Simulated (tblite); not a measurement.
# CH5ClNNbO (SMILES [CH3][Nb](=[NH])([OH])[Cl]): GFN1-xTB

Wanted: a geometry optimisation of CH5ClNNbO. 

The results are computed with tblite 0.8.0.

9 further runs of the same task are left out: 9 set aside as unsound or not needed.

### 1 The system as given

CH5ClNNbO: 10 atoms, total charge 0, spin state singlet. SMILES: `[CH3][Nb](=[NH])([OH])[Cl]`. The coordinates come from a PBE0-D4/def2-TZVP relaxation. This is one conformer, not always the lowest. The run starts from this shape.

Bond lengths: C1–Nb2 2.144 Å, Nb2–N3 1.736 Å, Nb2–O4 1.899 Å, Nb2–Cl5 2.313 Å, C1–H6 1.092 Å, C1–H7 1.095 Å, C1–H8 1.096 Å, N3–H9 1.009 Å, O4–H10 0.959 Å. Some angles: C1–Nb2–N3 102.7°, C1–Nb2–O4 107.2°, C1–Nb2–Cl5 108.5°, N3–Nb2–O4 107.7°, N3–Nb2–Cl5 112.2°, O4–Nb2–Cl5 117.4°, Nb2–C1–H6 112.1°, Nb2–C1–H7 108.8°, Nb2–C1–H8 109.8°, Nb2–N3–H9 175.0°.

### 2 A structure relaxation at GFN1-xTB

input.xyz

```xyz
10

C     -1.382800    -0.270100    -0.454100
Nb     0.542800     0.369500     0.238800
N      0.787800    -0.613400     1.649000
O      1.814300    -0.165500    -1.066100
Cl     0.428800     2.622200     0.751200
H     -1.416400    -1.346700    -0.636200
H     -2.129900    -0.031200     0.310000
H     -1.639800     0.259800    -1.378700
H      1.015700    -1.161400     2.464600
H      2.062500     0.285500    -1.875800
```

calc.py

```python
# GFN1-xTB geometry optimisation
import json
import numpy as np
from tblite.interface import Calculator
from tblite.interface import symbols_to_numbers
from scipy.optimize import minimize

symbols = list(map(str, np.loadtxt("input.xyz", skiprows=2, usecols=0, dtype=str, ndmin=1)))
numbers = np.array(symbols_to_numbers(symbols))
positions = np.loadtxt("input.xyz", skiprows=2, usecols=(1, 2, 3), ndmin=2) / 0.529177210903

xtb = Calculator("GFN1-xTB", numbers, positions, charge=0, uhf=0)
xtb.set("verbosity", 0)
xtb.set("accuracy", 0.01)
last, frames, energies, grads = [None], [], [], []

def fun(x):
    xtb.update(x.reshape(-1, 3))
    last[0] = xtb.singlepoint(last[0])
    return float(last[0].get('energy')), last[0].get('gradient').ravel()

def show(x):
    e, g = fun(x)
    frames.append(x.reshape(-1, 3).tolist())
    energies.append(e)
    grads.append(g.reshape(-1, 3).tolist())
    print(f"{len(energies) - 1:4d} {e:16.9f} {np.abs(g).max():12.3e} {np.linalg.norm(g):12.3e}")

print("step      energy/Eh       max grad     grad norm")
show(positions.ravel())
opt = minimize(fun, positions.ravel(), jac=True, method="BFGS", callback=show, options={"gtol": 3e-05, "maxiter": 500})
print("converged:", opt.success, "-", opt.message)
fun(opt.x)
result = last[0]
final = opt.x.reshape(-1, 3)
print("final geometry (angstrom)")
for s, p in zip(symbols, final * 0.529177210903):
    print(f"{s:<2} {p[0]:12.6f} {p[1]:12.6f} {p[2]:12.6f}")
print(f"Total energy: {result.get('energy') * 627.5095:.8f} kcal/mol")
eps = np.atleast_2d(result.get("orbital-energies")) * 27.211386
occ = np.atleast_2d(result.get("orbital-occupations"))
filled = occ.sum(axis=0) if eps.shape[0] == 1 else occ[0]
homo = np.nonzero(filled > 0.5)[0].max()
print("  MO   occupation   energy/eV")
for i in range(max(0, homo - 4), min(eps.shape[1], homo + 5)):
    print(f"{i + 1:4d} {filled[i]:10.4f} {eps[0, i]:12.4f}")
mu = result.get("dipole") * 2.541746
print(f"dipole: {np.linalg.norm(mu):.4f} D, components " + " ".join(f"{c:.4f}" for c in mu))
q = result.get("charges")
print("Charges:", " ".join(f"{s}{i + 1}={c:+.4f}" for i, (s, c) in enumerate(zip(symbols, q))))
out = {k: np.asarray(result.get(k)).tolist() for k in ("energy", "gradient", "charges", "dipole", "orbital-energies", "orbital-occupations")}
out.update(symbols=symbols, positions=(positions * 0.529177210903).tolist(), final=final.tolist(), frames=frames, step_energies=energies, grads=grads, success=bool(opt.success))
json.dump(out, open("results.json", "w"))
```

On the command line:

```bash
$ python calc.py
```

The log of the run:

```text
step      energy/Eh       max grad     grad norm
   0    -18.885446980    2.602e-02    4.791e-02
   1    -18.887094501    1.726e-02    3.031e-02
   2    -18.888464705    7.874e-03    2.029e-02
   3    -18.888832894    8.971e-03    1.496e-02
   4    -18.889143111    4.466e-03    9.971e-03
   5    -18.889271135    3.706e-03    8.210e-03
   6    -18.889370345    3.081e-03    7.400e-03
   7    -18.889465832    3.472e-03    8.427e-03
   8    -18.889617369    4.266e-03    1.085e-02
   9    -18.889845204    5.924e-03    1.470e-02
  10    -18.890152029    7.975e-03    1.908e-02
  11    -18.890616950    1.123e-02    2.385e-02
  12    -18.891278345    1.115e-02    2.448e-02
  13    -18.891992344    9.239e-03    1.845e-02
  14    -18.892269861    6.134e-03    1.434e-02
  15    -18.892493162    4.595e-03    9.879e-03
[... 93 lines of this table left out ...]
 109    -18.896329748    5.148e-05    1.184e-04
 110    -18.896329813    5.843e-05    1.379e-04
 111    -18.896329929    7.909e-05    1.645e-04
 112    -18.896330126    9.893e-05    1.940e-04
 113    -18.896330412    1.097e-04    2.119e-04
 114    -18.896330597    8.403e-05    1.672e-04
 115    -18.896330695    4.531e-05    9.486e-05
 116    -18.896330729    1.756e-05    3.738e-05
converged: True - Optimization terminated successfully.
final geometry (angstrom)
C     -1.360909    -0.231426    -0.427348
Nb     0.566296     0.518141     0.194485
N      0.828846    -0.547650     1.559711
O      1.591423     0.148474    -1.230073
Cl     0.141973     2.623195     0.899681
H     -1.317914    -1.283653    -0.707402
H     -2.089172    -0.106514     0.374871
H     -1.668813     0.359814    -1.293318
H      1.096045    -1.193273     2.294506
H      2.295224    -0.338408    -1.662414
Total energy: -11857.62704737 kcal/mol
  MO   occupation   energy/eV
  12     2.0000     -12.5095
  13     2.0000     -12.4655
  14     2.0000     -11.2915
  15     2.0000     -11.1860
  16     2.0000     -11.0365
  17     0.0000      -8.7641
  18     0.0000      -8.1288
  19     0.0000      -7.1876
  20     0.0000      -6.6617
dipole: 4.2049 D, components 1.9477 -3.1487 -1.9933
Charges: C1=-0.2427 Nb2=+1.1570 N3=-0.5482 O4=-0.6761 Cl5=-0.4141 H6=+0.0429 H7=+0.0446 H8=+0.0440 H9=+0.2382 H10=+0.3543
```

Run time: 4.5 s. Hardware: 1 thread of Intel Xeon at 2.50GHz (Skylake/Cascade Lake), shared host; peak memory 0.085 GiB.

The path in brief:

```csv
step,energy from the first frame kept (eV),largest force (eV/Å)
0,0.0000,1.8955
5,-0.1041,0.2344
10,-0.1280,0.5033
15,-0.1917,0.3486
20,-0.2149,0.5185
25,-0.2424,0.2172
30,-0.2630,0.1642
35,-0.2783,0.1820
40,-0.2881,0.1371
45,-0.2908,0.0876
50,-0.2922,0.0590
55,-0.2944,0.0469
60,-0.2950,0.0351
65,-0.2954,0.0121
70,-0.2955,0.0125
75,-0.2956,0.0226
80,-0.2957,0.0071
85,-0.2958,0.0065
90,-0.2958,0.0074
95,-0.2960,0.0207
100,-0.2961,0.0062
105,-0.2961,0.0052
110,-0.2961,0.0038
115,-0.2962,0.0023
116,-0.2962,0.0011
```

After the run. Bond lengths: C1–Nb2 2.159 Å, Nb2–N3 1.752 Å, Nb2–O4 1.794 Å, Nb2–Cl5 2.260 Å, C1–H6 1.090 Å, C1–H7 1.091 Å, C1–H8 1.093 Å, N3–H9 1.014 Å, O4–H10 0.959 Å. Some angles: C1–Nb2–N3 98.5°, C1–Nb2–O4 102.1°, C1–Nb2–Cl5 104.2°, N3–Nb2–O4 114.1°, N3–Nb2–Cl5 110.6°, O4–Nb2–Cl5 123.2°, Nb2–C1–H6 112.0°, Nb2–C1–H7 110.1°, Nb2–C1–H8 107.0°, Nb2–N3–H9 172.6°.

### 3 What came out

At GFN1-xTB:

| quantity | value |
| --- | --- |
| total energy at the end | -18.89633 Eh |
| dipole moment | 4.20 D |
| HOMO energy | -11.04 eV |
| LUMO energy | -8.76 eV |
| HOMO–LUMO gap | 2.27 eV |

What this shows: At the final geometry: Bond lengths: C1–Nb2 2.159 Å, Nb2–N3 1.752 Å, Nb2–O4 1.794 Å, Nb2–Cl5 2.260 Å, C1–H6 1.090 Å, C1–H7 1.091 Å, C1–H8 1.093 Å, N3–H9 1.014 Å, O4–H10 0.959 Å. Some angles: C1–Nb2–N3 98.5°, C1–Nb2–O4 102.1°, C1–Nb2–Cl5 104.2°, N3–Nb2–O4 114.1°, N3–Nb2–Cl5 110.6°, O4–Nb2–Cl5 123.2°, Nb2–C1–H6 112.0°, Nb2–C1–H7 110.1°, Nb2–C1–H8 107.0°, Nb2–N3–H9 172.6°. The optimisation took 116 steps and changed the energy by -0.296 eV. Mulliken charges run from -0.68 on O4 to +1.16 on Nb2.
